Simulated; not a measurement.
# LiCr3: one candidate structure

Where does LiCr3 go from the start given, A15 type (Pm-3n, No. 223)?

Program: an electronic-structure code. Level of theory: DFT PBE, scalar-relativistic, plane waves, PAW. These are calculated values, not measurements.

### 1 The structure to begin with

It takes space group Pm-3n (No. 223, cubic). The conventional cell has a = 4.611 Å, b = 4.611 Å, c = 4.611 Å, α = 90.00°, β = 90.00°, γ = 90.00°. Li (site symmetry m-3) has 12 Cr at 2.58 Å as nearest neighbours. Cr (site symmetry -4m2) has 2 Cr at 2.31 Å and 4 Li at 2.58 Å as nearest neighbours.

Structure file:

```
Li Cr
1.0
     4.61070    0.00000    0.00000
     0.00000    4.61070    0.00000
     0.00000    0.00000    4.61070
Li Cr
2 6
Direct
  0.00000 0.00000 0.00000
  0.50000 0.50000 0.50000
  0.00000 0.50000 0.25000
  0.00000 0.50000 0.75000
  0.25000 0.00000 0.50000
  0.75000 0.00000 0.50000
  0.50000 0.75000 0.00000
  0.50000 0.25000 0.00000
```

### 2 Quick check of gap, pressure and forces

input.yaml reads:

```yaml
crystal:
  lattice:
    - [4.6107003291, 0.0, 0.0]
    - [0.0, 4.6107003291, 0.0]
    - [0.0, 0.0, 4.6107003291]
  atoms:
    - { symbol: Li, position: [0.0, 0.0, 0.0] }
    - { symbol: Li, position: [0.5, 0.5, 0.5] }
    - { symbol: Cr, position: [0.0, 0.5, 0.25], spin: 3.0 }
    - { symbol: Cr, position: [0.0, 0.5, 0.75], spin: 3.0 }
    - { symbol: Cr, position: [0.25, 0.0, 0.5], spin: 3.0 }
    - { symbol: Cr, position: [0.75, 0.0, 0.5], spin: 3.0 }
    - { symbol: Cr, position: [0.5, 0.75, 0.0], spin: 3.0 }
    - { symbol: Cr, position: [0.5, 0.25, 0.0], spin: 3.0 }
basis:
  ecutwfc: 420
kpoints:
  mp_grid: { grid: [4, 4, 4] }
hamiltonian:
  xc: pbe
scf:
  occupations: { method: gaussian, width: 0.1 }
  lower_state_search: "off"
output:
  forces: true
  stress: true
  eigenvalues: true
  populations: true
magnetization:
  spin_polarized: true
```

Command:

```
> dft run input.yaml --threads 1 --pin off --max-ram 2560MiB --backend cpu --events-out ev --progress --plain --runs-dir out
```

Log, cut to the lines that bear on the results:

```text
Warning: RAYON_NUM_THREADS=1 ignored (pool sized by the plan → 1); use --threads N
[...]
Pseudopotentials: kind: paw
Pseudopotential: Li, paw, valence charge 3, recommended cutoff 420 eV (normal), Li.paw
Pseudopotential: Cr, paw, valence charge 14, recommended cutoff 420 eV (normal), Cr.paw
Functional definition: PBE
[...]
Crystal: 8 atoms, lattice volume = 98.017 Å³
Basis set: ecut = 420 eV, 1935 PW (Γ), exchange–correlation on 64×64×64 points (8 copies of the dense FFT grid, shifted against one another)
Bands: 65, of which v1, the nominal top of the filled ones, is band 45 counted from 1 (44 counted from 0)
Symmetry: 48 space group operations
Space group: Pm-3n (ITA 223), of the structure as read, at distance tolerance 4.6e-5 Å
Magnetic group: BNS 223.104 (UNI 1606), of the structure as read, at distance tolerance 4.6e-5 Å
k-points: 10 of 64
[...]
WARN: the starting moments were not kept: the SCF closed with an absolute magnetisation of 5.3e-4 μB, where they sum to 18 μB in size (6 sites). That is at most 0.1 of that sum. Measured as dr2_m measures the in/out step, that magnetisation stands 3.5e-8 eV from none, at or under the [...]
  atom   4  Cr     0.00000000     0.00000000    -0.00000000
  atom   5  Cr    -0.00000000    -0.00000000     0.00000000
  atom   6  Cr     0.00000000     0.00000000     0.00000000
  atom   7  Cr     0.00000000     0.00000000     0.00000000
  atom   8  Cr    -0.00000000    -0.00000000     0.00000000
[...]
--- Stress (GPa, compression-positive) ---
      -10.497042       0.000000       0.000000
       -0.000000     -10.497042       0.000000
        0.000000       0.000000     -10.497042
  P = ⅓ Tr σ = -10.4970 GPa (-104.970 kbar)
--- Band table (eV; the first three rows and the last of 20) ---
[...]
--- Löwdin populations: 8 sites ---
  site symbol       q [e]    m [muB]
     0     Li      2.5672    -0.0000
     1     Li      2.5672    -0.0000
     2     Cr     14.0216     0.0001
     3     Cr     14.0216     0.0001
     4     Cr     14.0216     0.0001
     5     Cr     14.0216     0.0001
     6     Cr     14.0216     0.0001
     7     Cr     14.0216     0.0001
  spilling = 0.008177 (of n_electrons = 90.000000)
```

Run time: 19 s. Hardware: 1 thread of Intel Xeon Platinum 8259CL at 2.50GHz (Skylake/Cascade Lake), shared host; peak memory 0.47 GiB.

Site by site:

| atom | Löwdin electrons |
| --- | --- |
| Li1 | 2.57 |
| Li2 | 2.57 |
| Cr3 | 14.02 |
| Cr4 | 14.02 |
| Cr5 | 14.02 |
| Cr6 | 14.02 |
| Cr7 | 14.02 |
| Cr8 | 14.02 |

The Löwdin counts miss 0.74 of the 90 electrons, which the atomic orbitals do not span, so they are no charges.

Read-out: pressure -10.5 GPa, largest force 0.00 eV/Å, gap on this mesh none (metal). With stress or forces this large, a rough relaxation on a coarse mesh goes ahead of the careful one.

### 3 Coarse relaxation

input.yaml reads:

```yaml
crystal:
  lattice:
    - [4.6107003291, 0.0, 0.0]
    - [0.0, 4.6107003291, 0.0]
    - [0.0, 0.0, 4.6107003291]
  atoms:
    - { symbol: Li, position: [0.0, 0.0, 0.0] }
    - { symbol: Li, position: [0.5, 0.5, 0.5] }
    - { symbol: Cr, position: [0.0, 0.5, 0.25] }
    - { symbol: Cr, position: [0.0, 0.5, 0.75] }
    - { symbol: Cr, position: [0.25, 0.0, 0.5] }
    - { symbol: Cr, position: [0.75, 0.0, 0.5] }
    - { symbol: Cr, position: [0.5, 0.75, 0.0] }
    - { symbol: Cr, position: [0.5, 0.25, 0.0] }
basis:
  ecutwfc: 420
kpoints:
  mp_grid: { grid: [4, 4, 4] }
hamiltonian:
  xc: pbe
scf:
  occupations: { method: gaussian, width: 0.1 }
  lower_state_search: "off"
output:
  forces: true
  stress: true
  eigenvalues: true
relax:
  adjacent_minimum: "off"
  f_tol: 0.04
  max_steps: 70
  cell: { stress_tol: 0.4 }
```

Command:

```
> dft run input.yaml --threads 1 --pin off --max-ram 2560MiB --backend cpu --events-out ev --progress --plain --runs-dir out
```

Log:

```text
Warning: RAYON_NUM_THREADS=1 ignored (pool sized by the plan → 1); use --threads N
Engine: dft, x86_64-unknown-linux-gnu
[... 4 set-up lines as earlier in the session ...]
  parameter kappa = 0.804
  parameter beta = 0.06672455060314922
  exchange = pbe_x(kappa = kappa, mu = beta*pi^2/3)
  correlation = pbe_c(beta = beta)
Crystal: 8 atoms, lattice volume = 98.017 Å³
Basis set: ecut = 420 eV, 1935 PW (Γ), exchange–correlation on 64×64×64 points (8 copies of the dense FFT grid, shifted against one another)
Bands: 54, of which v1, the nominal top of the filled ones, is band 45 counted from 1 (44 counted from 0)
[... 2 set-up lines as earlier in the session ...]
k-points: 10 of 64
Non-local potential: Li, projectors of the file, l = 0: 3, l = 1: 2, l = 2: 1
Non-local potential: Cr, projectors of the file, l = 0: 3, l = 1: 2, l = 2: 3, l = 3: 1
PAW form: soft (Blöchl's): semilocal exchange-correlation on the pseudo side does not see the compensation charge
PAW one-centre angular grid: Li, 110 points (default); XC on 64 Gauss nodes
PAW one-centre angular grid: Cr, 590 points (default); XC on 64 Gauss nodes
Initial density: superposition of atomic densities (neutral atoms: chi_scale 0, normalization atom), corrected by the library's trained network
Initial wavefunctions: pseudopotential atomic-orbital guess
Functional: x = pbe(κ = 0.804, μ = 0.2195149727645171), c = pbe(β = 0.06672455060314922)
SCF iter   1: F=—  HF=-20671.614529 eV  |F-HF|=—  |Δ(HF+E_count)|=         —  Δρ=8.46e-3  dr2=3.20e-2  ethr=1.77e-3  ⟨swp⟩=5.3  Hψ=1784  notcnv=0
preconditioner: auto → Kerker (q_TF=auto, 2.690 Å⁻¹)  [metal: Δε(μ)=0.057 eV  Ē_g=2.760 eV  σ=0.100 eV  W_gap=0.31  n_scr=26 (ndim 8)  ℏωp=23.1 eV  f_vac=0.000  D(μ)=15.09/eV (n_scr^D=250)]
SCF iter   2: F=—  HF=-20671.609807 eV  |F-HF|=—  |Δ(HF+E_count)|=   4.72e-3  Δρ=4.04e-3  dr2=7.54e-3  ethr=3.56e-5  ⟨swp⟩=1.2  Hψ=636  notcnv=0
SCF iter   3: F=—  HF=-20671.609443 eV  |F-HF|=—  |Δ(HF+E_count)|=   3.64e-4  Δρ=1.14e-3  dr2=8.18e-4  ethr=8.38e-6  ⟨swp⟩=2.3  Hψ=616  notcnv=0
SCF iter   4: F=—  HF=-20671.609408 eV  |F-HF|=—  |Δ(HF+E_count)|=   3.50e-5  Δρ=3.60e-4  dr2=1.04e-4  ethr=9.09e-7  ⟨swp⟩=2.0  Hψ=706  notcnv=0
SCF iter   5: F=—  HF=-20671.609376 eV  |F-HF|=—  |Δ(HF+E_count)|=   3.23e-5  Δρ=1.18e-4  dr2=9.40e-6  ethr=1.15e-7  ⟨swp⟩=2.0  Hψ=707  notcnv=0
SCF iter   6: F=—  HF=-20671.609784 eV  |F-HF|=—  |Δ(HF+E_count)|=   4.08e-4  Δρ=2.02e-5  dr2=5.14e-7  ethr=1.04e-8  ⟨swp⟩=2.2  Hψ=903  notcnv=0
SCF iter   7: F=-20671.609784 eV  HF=-20671.609784 eV  |F-HF|=8.55e-9  |Δ(HF+E_count)|=   1.02e-7  Δρ=4.14e-6  dr2=2.09e-8  ethr=1.11e-10  ⟨swp⟩=7.4  Hψ=1859  notcnv=0
SCF 1 converged in 7 iterations: F = -20671.609784 eV  dr2 = 2.09e-8
relax step   1: F+E_penalty+E_count = -20671.60978421 eV  Δ(F+E_penalty+E_count) = +0.000e0 eV  max|allowed force component| = 1.811e-17 eV/Å  Δτ_max = 0.0000 Å  P = -10.497 GPa  Ω = 98.017 Å³  (7 SCF iters, dr2 threshold 1.00e-7 eV, accepted)
Crystal: 8 atoms, lattice volume = 91.989 Å³
Basis set: ecut = 420 eV, 1791 PW (Γ), exchange–correlation on 64×64×64 points (8 copies of the dense FFT grid, shifted against one another)
Initial density: handed on by an earlier stage of this run
Initial wavefunctions: those handed on with the density
iter 1 solved again at ethr=1.49e-4 eV; its pass at ethr=3.10e-3 eV (dr2=1.34e-1 eV) is discarded
SCF iter   1: F=—  HF=-20671.872541 eV  |F-HF|=—  |Δ(HF+E_count)|=         —  Δρ=1.16e-2  dr2=1.36e-1  ethr=1.49e-4  ⟨swp⟩=1.0  Hψ=2388  notcnv=0
preconditioner: auto → Kerker (q_TF=auto, 2.718 Å⁻¹)  [metal: Δε(μ)=0.054 eV  Ē_g=2.999 eV  σ=0.100 eV  W_gap=0.30  n_scr=26 (ndim 8)  ℏωp=23.9 eV  f_vac=0.000  D(μ)=15.12/eV (n_scr^D=250)]
SCF iter   2: F=—  HF=-20671.844482 eV  |F-HF|=—  |Δ(HF+E_count)|=   2.81e-2  Δρ=3.32e-3  dr2=7.23e-3  ethr=1.49e-4  ⟨swp⟩=2.1  Hψ=809  notcnv=0
SCF iter   3: F=—  HF=-20671.843972 eV  |F-HF|=—  |Δ(HF+E_count)|=   5.09e-4  Δρ=1.84e-3  dr2=2.49e-3  ethr=8.03e-6  ⟨swp⟩=2.1  Hψ=683  notcnv=0
SCF iter   4: F=—  HF=-20671.844286 eV  |F-HF|=—  |Δ(HF+E_count)|=   3.14e-4  Δρ=5.04e-4  dr2=1.44e-4  ethr=2.76e-6  ⟨swp⟩=2.0  Hψ=740  notcnv=0
SCF iter   5: F=—  HF=-20671.844461 eV  |F-HF|=—  |Δ(HF+E_count)|=   1.75e-4  Δρ=8.70e-5  dr2=1.07e-5  ethr=1.60e-7  ⟨swp⟩=2.0  Hψ=727  notcnv=0
SCF iter   6: F=—  HF=-20671.844460 eV  |F-HF|=—  |Δ(HF+E_count)|=   1.91e-6  Δρ=3.78e-5  dr2=1.42e-6  ethr=1.18e-8  ⟨swp⟩=2.0  Hψ=729  notcnv=0
SCF iter   7: F=-20671.844459 eV  HF=-20671.844459 eV  |F-HF|=2.17e-8  |Δ(HF+E_count)|=   4.85e-7  Δρ=1.13e-5  dr2=9.92e-8  ethr=8.89e-10  ⟨swp⟩=5.4  Hψ=1766  notcnv=0
SCF 2 converged in 7 iterations: F = -20671.844459 eV  dr2 = 9.92e-8
relax step   2: F+E_penalty+E_count = -20671.84445906 eV  Δ(F+E_penalty+E_count) = -2.347e-1 eV  max|allowed force component| = 6.484e-17 eV/Å  Δτ_max = 0.0000 Å  P = -1.356 GPa  Ω = 91.989 Å³  energy of the carried Pulay correction = +2.161e-3 eV  (7 SCF iters, dr2 threshold 8.00e-7 eV, accepted)
Crystal: 8 atoms, lattice volume = 91.158 Å³
iter 1 solved again at ethr=2.66e-6 eV; its pass at ethr=3.10e-3 eV (dr2=2.39e-3 eV) is discarded
SCF iter   1: F=—  HF=-20671.848248 eV  |F-HF|=—  |Δ(HF+E_count)|=         —  Δρ=1.58e-3  dr2=2.55e-3  ethr=2.66e-6  ⟨swp⟩=2.5  Hψ=2213  notcnv=0
preconditioner: auto → Kerker (q_TF=auto, 2.722 Å⁻¹)  [metal: Δε(μ)=0.070 eV  Ē_g=2.988 eV  σ=0.100 eV  W_gap=0.38  n_scr=26 (ndim 8)  ℏωp=24.0 eV  f_vac=0.000  D(μ)=15.03/eV (n_scr^D=250)]
SCF iter   2: F=—  HF=-20671.847726 eV  |F-HF|=—  |Δ(HF+E_count)|=   5.22e-4  Δρ=4.80e-4  dr2=1.48e-4  ethr=2.66e-6  ⟨swp⟩=2.0  Hψ=727  notcnv=0
SCF iter   3: F=—  HF=-20671.847892 eV  |F-HF|=—  |Δ(HF+E_count)|=   1.66e-4  Δρ=2.56e-4  dr2=4.96e-5  ethr=1.65e-7  ⟨swp⟩=2.1  Hψ=725  notcnv=0
SCF iter   4: F=—  HF=-20671.847899 eV  |F-HF|=—  |Δ(HF+E_count)|=   7.48e-6  Δρ=8.26e-5  dr2=3.72e-6  ethr=5.52e-8  ⟨swp⟩=2.0  Hψ=740  notcnv=0
iter 5 did not close the SCF: its close was put off for the readings that it lacked (scf_convergence_deferred on its scf_iter line)
SCF iter   5: F=-20671.847898 eV  HF=-20671.847898 eV  |F-HF|=1.83e-7  |Δ(HF+E_count)|=   8.45e-7  Δρ=1.64e-5  dr2=2.87e-7  ethr=4.14e-9  ⟨swp⟩=2.2  Hψ=786  notcnv=0
SCF iter   6: F=-20671.847898 eV  HF=-20671.847898 eV  |F-HF|=5.35e-8  |Δ(HF+E_count)|=   4.24e-8  Δρ=7.63e-6  dr2=6.89e-8  ethr=3.19e-10  ⟨swp⟩=2.5  Hψ=1728  notcnv=0
SCF 3 converged in 6 iterations: F = -20671.847898 eV  dr2 = 6.89e-8
relax step   3: F+E_penalty+E_count = -20671.84789820 eV  Δ(F+E_penalty+E_count) = -3.439e-3 eV  max|allowed force component| = 4.857e-17 eV/Å  Δτ_max = 0.0000 Å  P = +0.162 GPa  Ω = 91.158 Å³  energy of the carried Pulay correction = +2.470e-3 eV  (6 SCF iters, dr2 threshold 8.00e-7 eV, accepted)
Initial wavefunctions: pseudopotential atomic-orbital guess (no wavefunctions were taken with the density)
iter 1 solved again at ethr=1.28e-7 eV; its pass at ethr=3.10e-3 eV (dr2=1.15e-4 eV) is discarded
SCF iter   1: F=—  HF=-20671.845350 eV  |F-HF|=—  |Δ(HF+E_count)|=         —  Δρ=7.32e-5  dr2=5.61e-7  ethr=1.28e-7  ⟨swp⟩=3.0  Hψ=3040  notcnv=0
preconditioner: auto → Kerker (q_TF=auto, 2.722 Å⁻¹)  [metal: Δε(μ)=0.072 eV  Ē_g=2.982 eV  σ=0.100 eV  W_gap=0.39  n_scr=26 (ndim 8)  ℏωp=24.0 eV  f_vac=0.000  D(μ)=15.03/eV (n_scr^D=250)]
SCF iter   2: F=—  HF=-20671.845541 eV  |F-HF|=—  |Δ(HF+E_count)|=   1.90e-4  Δρ=4.85e-5  dr2=8.08e-7  ethr=6.23e-10  ⟨swp⟩=2.0  Hψ=1002  notcnv=0
SCF iter   3: F=—  HF=-20671.845542 eV  |F-HF|=—  |Δ(HF+E_count)|=   6.64e-7  Δρ=1.30e-5  dr2=2.66e-8  ethr=6.23e-10  ⟨swp⟩=2.0  Hψ=730  notcnv=0
iter 4 did not close the SCF: its close was put off for the readings that it lacked (scf_convergence_deferred on its scf_iter line)
SCF iter   4: F=-20671.845542 eV  HF=-20671.845542 eV  |F-HF|=2.65e-9  |Δ(HF+E_count)|=   4.90e-8  Δρ=2.77e-6  dr2=4.25e-9  ethr=2.96e-11  ⟨swp⟩=2.0  Hψ=920  notcnv=0
iter 5 did not close the SCF: its close was put off for the readings that it lacked (scf_convergence_deferred on its scf_iter line)
SCF iter   5: F=-20671.845542 eV  HF=-20671.845542 eV  |F-HF|=1.86e-10  |Δ(HF+E_count)|=   3.59e-9  Δρ=9.43e-7  dr2=6.23e-10  ethr=4.73e-12  ⟨swp⟩=2.0  Hψ=724  notcnv=0
SCF iter   6: F=-20671.845542 eV  HF=-20671.845542 eV  |F-HF|=6.55e-11  |Δ(HF+E_count)|=  2.18e-11  Δρ=3.44e-7  dr2=1.12e-10  ethr=1.00e-12  ⟨swp⟩=1.9  Hψ=1523  notcnv=0
SCF 4 converged in 6 iterations: F = -20671.845542 eV  dr2 = 1.12e-10
relax step   4: F+E_penalty+E_count = -20671.84554160 eV  Δ(F+E_penalty+E_count) = +2.357e-3 eV  max|allowed force component| = 4.626e-17 eV/Å  Δτ_max = 0.0000 Å  P = +0.170 GPa  Ω = 91.158 Å³  stress off target by 1.70e-1 GPa  SCF on the basis re-selected at this cell (its energy is not comparable with the rows above)  (6 SCF iters)
basis re-selected at this cell: Δ(F+E_penalty+E_count) = +2.357e-3 eV, ΔP = +0.008 GPa vs the last step (what re-selecting the basis moved, of the pressure what is left beyond the Pulay correction that the steps carried, after the strain that the cell walked since its last selection, with what the two solves' SCF thresholds leave and, on support functions, any second-order correction that the steps lacked; it is no measure of the basis error at this ecutwfc). This SCF's stress stands 1.70e-1 GPa from its target on what of the cell is left free (relax.cell.stress_tol is 4.00e-1 GPa) and its largest allowed force component is 4.63e-17 eV/Å (relax.f_tol is 4.00e-2 eV/Å): within both
SCF converged after 6 iterations
Free energy (F): -20671.845542 eV
Harris-Foulkes:  -20671.845542 eV  (|F-HF|=6.55e-11)
Internal energy: -20671.770401 eV  (E = F + TS)
E sigma→0 (E₀):  -20671.807971 eV
Entropy (-TS):   -0.075140 eV (-9.393 meV/atom)
Fermi energy:    14.922908 eV
--- Per-component energies (eV) ---
  E_band       = -1278.707717
  E_kinetic    = 2107.780869
  E_local      = -8624.289884  (includes V_loc(G=0)·N_el)
  E_nonlocal   = 411.770024
  E_hartree    = 3695.915856
  E_xc         = -860.209033
  E_vxc        = -1097.641813  (∫ρ·V_xc dr)
  E_paw        = -7215.398541  (= ΣΔE_a)
  E_vpaw       = -1468.161861  (= ΣTr[D̂ρ^β])
  E_aug_tail   = 0.002428  (compensation charges beyond the density's cutoff)
  E_ewald      = -10187.342120
  E_smearing   = -0.075140  (= −TS)
  E_closure    = 0.000000  (closes the sum)
  Σ components = -20671.845542   (vs F -20671.845542, Δ=0.00e0)
--- Forces (eV/Å), atoms counted from 1 ---
  atom   1  Li     0.00000000     0.00000000     0.00000000
  atom   2  Li     0.00000000     0.00000000     0.00000000
  atom   3  Cr    -0.00000000     0.00000000    -0.00000000
  atom   4  Cr     0.00000000    -0.00000000     0.00000000
  atom   5  Cr     0.00000000     0.00000000     0.00000000
  atom   6  Cr    -0.00000000    -0.00000000    -0.00000000
  atom   7  Cr    -0.00000000     0.00000000    -0.00000000
  atom   8  Cr     0.00000000    -0.00000000     0.00000000
  max |Σ_I F_I| component: 1.85e-17 eV/Å
--- Stress (GPa, compression-positive) ---
        0.170241       0.000000       0.000000
        0.000000       0.170241       0.000000
        0.000000       0.000000       0.170241
  P = ⅓ Tr σ = 0.1702 GPa (1.702 kbar)
--- Band table (eV; the first three rows and the last of 10) ---
  k-point 0: bands = ["-56.3494", "-56.2775", "-56.2775", "-56.0684", "-56.0684", "-56.0684", "-28.8012", "-28.7737", "-28.3318", "-28.3318", "-28.1826", "-27.7376", "-27.7376", "-27.7376", "-27.4684", "-27.4684", "-27.4684", "-27.4578", "-27.4578", "-27.4578", "-27.3880", "-27.3880", "-27.3880", "-26.9500", "-26.9500", "-26.9500", "8.5478", "12.0766", "12.0766", "12.1611", "12.1611", "12.1611", "12.7487", "13.0188", "13.0485", "13.0485", "13.0485", "13.6966", "13.8901", "13.8901", "13.8901", "14.3135", "14.3135", "14.3135", "14.5653", "14.5653", "16.4405", "16.4405", "16.4405", "16.9761", "16.9761", "17.2861", "17.2861", "17.2861"]
  k-point 1: bands = ["-56.3334", "-56.2855", "-56.2528", "-56.1020", "-56.0684", "-56.0684", "-28.7995", "-28.7791", "-28.3237", "-28.2747", "-28.0748", "-27.7323", "-27.7323", "-27.6865", "-27.5041", "-27.5041", "-27.4910", "-27.4567", "-27.4157", "-27.4157", "-27.3998", "-27.3997", "-27.3997", "-27.1535", "-26.9504", "-26.9504", "9.0005", "11.6185", "11.9956", "12.1114", "12.3055", "12.3055", "13.0080", "13.0908", "13.0908", "13.1241", "13.1887", "13.5953", "13.5953", "13.6698", "13.8254", "14.2837", "14.7328", "14.7744", "14.7744", "14.8507", "16.1921", "16.3793", "16.3793", "16.6909", "16.7630", "17.2408", "17.2408", "17.2627"]
  k-point 2: bands = ["-56.3063", "-56.3063", "-56.1810", "-56.1810", "-56.0684", "-56.0684", "-28.7916", "-28.7916", "-28.2961", "-28.2961", "-27.7277", "-27.7277", "-27.6379", "-27.6379", "-27.5738", "-27.5738", "-27.5141", "-27.5141", "-27.4283", "-27.4283", "-27.4210", "-27.4210", "-27.3892", "-27.3892", "-26.9508", "-26.9508", "10.2184", "10.2184", "11.9385", "11.9385", "12.5559", "12.5559", "12.7785", "12.7785", "12.9994", "12.9994", "14.1046", "14.1046", "14.1366", "14.1366", "14.3060", "14.3060", "14.4599", "14.4599", "14.7816", "14.7816", "15.9044", "15.9044", "16.3746", "16.3746", "16.5525", "16.5525", "17.2331", "17.2331"]
  k-point 9: bands = ["-56.1859", "-56.1859", "-56.1859", "-56.1859", "-56.1859", "-56.1859", "-28.8026", "-28.8026", "-27.6793", "-27.6793", "-27.6793", "-27.6793", "-27.6793", "-27.6793", "-27.6438", "-27.6438", "-27.4726", "-27.4726", "-27.4726", "-27.4726", "-27.4726", "-27.4726", "-27.4315", "-27.4315", "-27.4315", "-27.4315", "12.3075", "12.3075", "12.3075", "12.3075", "12.3075", "12.3075", "13.0839", "13.0839", "13.7823", "13.7823", "13.7823", "13.7823", "13.7823", "13.7823", "14.8378", "14.8378", "14.8378", "14.8378", "14.8592", "14.8592", "14.8592", "14.8592", "14.8592", "14.8592", "16.5250", "16.5250", "16.5250", "16.5250"]
--- Relaxed structure (3 steps of the walk, 3 accepted, 1 SCFs on fresh bases) ---
  F+E_penalty+E_count = -20671.84554160 eV   max|allowed force component| = 4.626e-17 eV/Å   (the final SCF, on the basis selected at the relaxed cell)
  cell:  # Å, volume = 91.1575 Å³
    - [4.500535056724714, 8.827178911774831e-35, 2.5679065925163143e-34]
    - [1.5246945393065616e-34, 4.500535056724714, 0.0]
    - [5.135813185032629e-34, 0.0, 4.500535056724714]
  atoms:
    - { symbol: Li, position: [-1.0336660281073139e-34, -2.034494599520611e-35, 1.0660275796318525e-35] }
    - { symbol: Li, position: [0.5, 0.5, 0.5] }
    - { symbol: Cr, position: [6.001844051651778e-35, 0.5, 0.25] }
    - { symbol: Cr, position: [6.219400700556237e-35, 0.5, 0.75] }
    - { symbol: Cr, position: [0.25, 5.081987345502611e-36, 0.5] }
    - { symbol: Cr, position: [0.75, -1.3937222820441916e-37, 0.5] }
    - { symbol: Cr, position: [0.5, 0.75, 8.919822605082842e-36] }
    - { symbol: Cr, position: [0.5, 0.25, 5.438916222611486e-36] }
```

It took 30 s on 1 thread of Intel Xeon Platinum 8259CL at 2.50GHz (Skylake/Cascade Lake), shared host; peak memory 0.45 GiB.

The steps of the relaxation:

| step | energy from step 1 (eV/cell) | largest force component (eV/Å) | pressure (GPa) | volume (Å³) |
| --- | --- | --- | --- | --- |
| 1 | 0.0000 | 0.0000 | -10.50 | 98.02 |
| 2 | -0.2347 | 0.0000 | -1.36 | 91.99 |
| 3 | -0.2381 | 0.0000 | 0.16 | 91.16 |
| 4 | -0.2358 | 0.0000 | 0.17 | 91.16 |

Step 1 is the start. Step 4 repeats the geometry before it on a plane-wave basis chosen anew for that cell, so its energy need not be comparable with the rows above.

|  | before | after | change |
| --- | --- | --- | --- |
| a (Å) | 4.611 | 4.501 | -2.4 % |
| b (Å) | 4.611 | 4.501 | -2.4 % |
| c (Å) | 4.611 | 4.501 | -2.4 % |
| volume (Å³/atom) | 12.25 | 11.39 | -7.0 % |
| shortest distance (Å) | 2.305 | 2.250 | -2.4 % |
| space group (0.01 Å) | Pm-3n | Pm-3n | same |

Forces and stress were held to the start's 48 operations: a distortion of lower symmetry was not tested.

(Part 1 of 2 ends here.)
